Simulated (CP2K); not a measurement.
# GFN2-xTB run of CH5BO2Si (SMILES O=C([SiH3])BO)

Aim: the vertical ionisation energy of CH5BO2Si at GFN2-xTB, from 2 runs. 

The calculation is run with CP2K 2026.2.

1 further run of the same task is left out (set aside as unsound or not needed).

## Step 1: The structure to begin with

CH5BO2Si: 10 atoms, total charge 0, spin state singlet. SMILES: `O=C([SiH3])BO`. The coordinates come from a GFN2-xTB relaxation. This is one conformer, not always the lowest.

Bond lengths: O1–C2 1.228 Å, C2–Si3 1.922 Å, C2–B4 1.625 Å, B4–O5 1.318 Å, Si3–H6 1.459 Å, Si3–H7 1.464 Å, Si3–H8 1.463 Å, B4–H9 1.168 Å, O5–H10 0.969 Å. Some angles: O1–C2–Si3 119.4°, O1–C2–B4 116.3°, Si3–C2–B4 124.3°, C2–B4–O5 115.4°, C2–Si3–H6 108.7°, C2–Si3–H7 106.7°, C2–Si3–H8 107.1°, C2–B4–H9 124.8°, O5–B4–H9 119.8°, B4–O5–H10 112.9°.

## Step 2: A single-point energy at GFN2-xTB

Contents of qs.inp:

```
&GLOBAL
 PROJECT qs
 RUN_TYPE ENERGY
 PRINT_LEVEL MEDIUM
&END GLOBAL

&FORCE_EVAL
 METHOD QUICKSTEP
 &DFT
  &QS
   METHOD XTB
   EPS_DEFAULT 1.0E-10
   &XTB
    GFN_TYPE TBLITE
    &TBLITE
     METHOD GFN2
    &END TBLITE
    CHECK_ATOMIC_CHARGES F
   &END XTB
  &END QS
  &POISSON
   PERIODIC NONE
   POISSON_SOLVER ANALYTIC
  &END POISSON
  &SCF
   SCF_GUESS ATOMIC
   EPS_SCF 1.0E-06
   MAX_SCF 150
   ADDED_MOS 8
   &DIAGONALIZATION
    ALGORITHM STANDARD
   &END DIAGONALIZATION
   &MIXING
    METHOD DIRECT_P_MIXING
    ALPHA 0.4
   &END MIXING
   &SMEAR ON
    METHOD FERMI_DIRAC
    ELECTRONIC_TEMPERATURE [K] 300
   &END SMEAR
  &END SCF
  &PRINT
   &MOMENTS
    PERIODIC F
    REFERENCE COM
    MAX_MOMENT 1
   &END MOMENTS
   &MO ON
    ENERGIES T
    OCCUPATION_NUMBERS T
    NDIGITS 6
    &EACH
     QS_SCF 0
    &END EACH
    ADD_LAST NUMERIC
   &END MO
   &HIRSHFELD OFF
   &END HIRSHFELD
  &END PRINT
 &END DFT
 &SUBSYS
  &CELL
   ABC 18.4 19.2 21.2
   PERIODIC NONE
  &END CELL
  &COORD
   O      0.208840     1.677820     0.162160
   C      0.054260     0.465340     0.044190
   Si    -0.090380    -0.624890     1.620080
   B     -0.007690    -0.107870    -1.474710
   O      0.117430     0.796530    -2.425880
   H     -0.129260     0.245880     2.790110
   H      1.082430    -1.500510     1.635730
   H     -1.314750    -1.414960     1.486150
   H     -0.153600    -1.231920    -1.757640
   H      0.232710     1.694570    -2.080190
  &END COORD
  &TOPOLOGY
   &CENTER_COORDINATES
   &END CENTER_COORDINATES
  &END TOPOLOGY
 &END SUBSYS
&END FORCE_EVAL
```

The run is started by

```bash
$ OMP_NUM_THREADS=1 cp2k.psmp -i qs.inp -o qs.out
```

Log:

```text
CP2K| version string:                                       CP2K version 2026.2
[...]
 GLOBAL| Method name                                                        CP2K
[...]
 GLOBAL| Run type                                                         ENERGY
[...]
                             - Atoms:                                         10
[...]
                             - Spherical basis functions:                     30
[...]
 Number of electrons:                                                         28
[...]
  *** SCF run converged in    19 steps ***
[...]
  Fermi energy:                                                -0.32627506469338
[...]
 TB_DIPOLE| Moment [Debye]         -0.20410482      -1.63599230       0.56598787
 TB_DIPOLE| Derivative [a.u.]       0.00000000       0.00000000       0.00000000
[...]
 ENERGY| Total FORCE_EVAL ( QS ) energy [hartree]            -15.779557528107528
[...]
```

It took 0.22 s on 1 thread of Arm Neoverse V2, shared host.

## Step 3: The doublet cation

Contents of calc.inp:

```
&FORCE_EVAL
    METHOD QUICKSTEP
    &DFT
        CHARGE 1
        MULTIPLICITY 2
        LSD T
        &QS
            METHOD XTB
            EPS_DEFAULT 1.0E-10
            &XTB
                GFN_TYPE TBLITE
                &TBLITE
                    METHOD GFN2
                &END TBLITE
                CHECK_ATOMIC_CHARGES F
            &END XTB
        &END QS
        &POISSON
            PERIODIC NONE
            POISSON_SOLVER ANALYTIC
        &END POISSON
        &SCF
            SCF_GUESS ATOMIC
            EPS_SCF 1.0E-06
            MAX_SCF 150
            ADDED_MOS 8
            &DIAGONALIZATION
                ALGORITHM STANDARD
            &END DIAGONALIZATION
            &MIXING
                METHOD DIRECT_P_MIXING
                ALPHA 0.4
            &END MIXING
            &SMEAR ON
                METHOD FERMI_DIRAC
                ELECTRONIC_TEMPERATURE [K] 300
            &END SMEAR
        &END SCF
        &PRINT
            &MOMENTS
                PERIODIC F
                REFERENCE COM
                MAX_MOMENT 1
            &END MOMENTS
            &MO ON
                ENERGIES T
                OCCUPATION_NUMBERS T
                NDIGITS 6
                &EACH
                    QS_SCF 0
                &END EACH
                ADD_LAST NUMERIC
            &END MO
            &HIRSHFELD OFF
            &END HIRSHFELD
        &END PRINT
    &END DFT
    ! atoms, cell and kinds
    &SUBSYS
        &CELL
            ABC 18.4 19.2 21.2
            PERIODIC NONE
        &END CELL
        &COORD
            O      0.208840     1.677820     0.162160
            C      0.054260     0.465340     0.044190
            Si    -0.090380    -0.624890     1.620080
            B     -0.007690    -0.107870    -1.474710
            O      0.117430     0.796530    -2.425880
            H     -0.129260     0.245880     2.790110
            H      1.082430    -1.500510     1.635730
            H     -1.314750    -1.414960     1.486150
            H     -0.153600    -1.231920    -1.757640
            H      0.232710     1.694570    -2.080190
        &END COORD
        &TOPOLOGY
            &CENTER_COORDINATES
            &END CENTER_COORDINATES
        &END TOPOLOGY
    &END SUBSYS
&END FORCE_EVAL

&GLOBAL
    PROJECT calc
    RUN_TYPE ENERGY
    PRINT_LEVEL MEDIUM
&END GLOBAL
```

The run is started by

```bash
$ OMP_NUM_THREADS=1 cp2k.psmp -i calc.inp > calc.out 2>&1
```

Log:

```text
CP2K| version string:                                       CP2K version 2026.2
[...]
 GLOBAL| Method name                                                        CP2K
[...]
 GLOBAL| Run type                                                         ENERGY
[...]
                             - Atoms:                                         10
[...]
                             - Spherical basis functions:                     30
[...]
 Number of electrons:                                                         14
[...]
  *** SCF run converged in    34 steps ***
[...]
  Fermi energy:                                                -0.59638808503715
[...]
 TB_DIPOLE| Moment [Debye]         -0.31714432      -2.65006851       1.87617494
 TB_DIPOLE| Derivative [a.u.]       0.00000000       0.00000000       0.00000000
[...]
 ENERGY| Total FORCE_EVAL ( QS ) energy [hartree]            -15.305946308516676
[...]
```

Wall time 0.28 s (1 thread of Arm Neoverse V2, shared host).

## Step 4: What came out

At GFN2-xTB:

| quantity | value |
| --- | --- |
| singlet CH5BO2Si: total energy | -15.77956 Eh |
| singlet CH5BO2Si: dipole moment (from atomic charges alone) | 1.74 D |
| singlet CH5BO2Si: HOMO energy | -9.67 eV |
| singlet CH5BO2Si: LUMO energy | -8.09 eV |
| singlet CH5BO2Si: HOMO–LUMO gap | 1.58 eV |
| doublet cation: total energy | -15.30595 Eh |
| doublet cation: HOMO energy (highest over α and β) | -16.37 eV |
| doublet cation: LUMO energy (lowest over α and β) | -16.08 eV |
| vertical ionisation energy (to the doublet cation) | 12.888 eV |

What this shows: Removing an electron at fixed nuclei costs 12.89 eV (297 kcal/mol). xTB total energies overstate such differences by several eV unless an empirical shift is taken off; none is applied here. The dipole (singlet CH5BO2Si) comes from point charges on the atoms alone, without atomic dipoles, so it is partial.
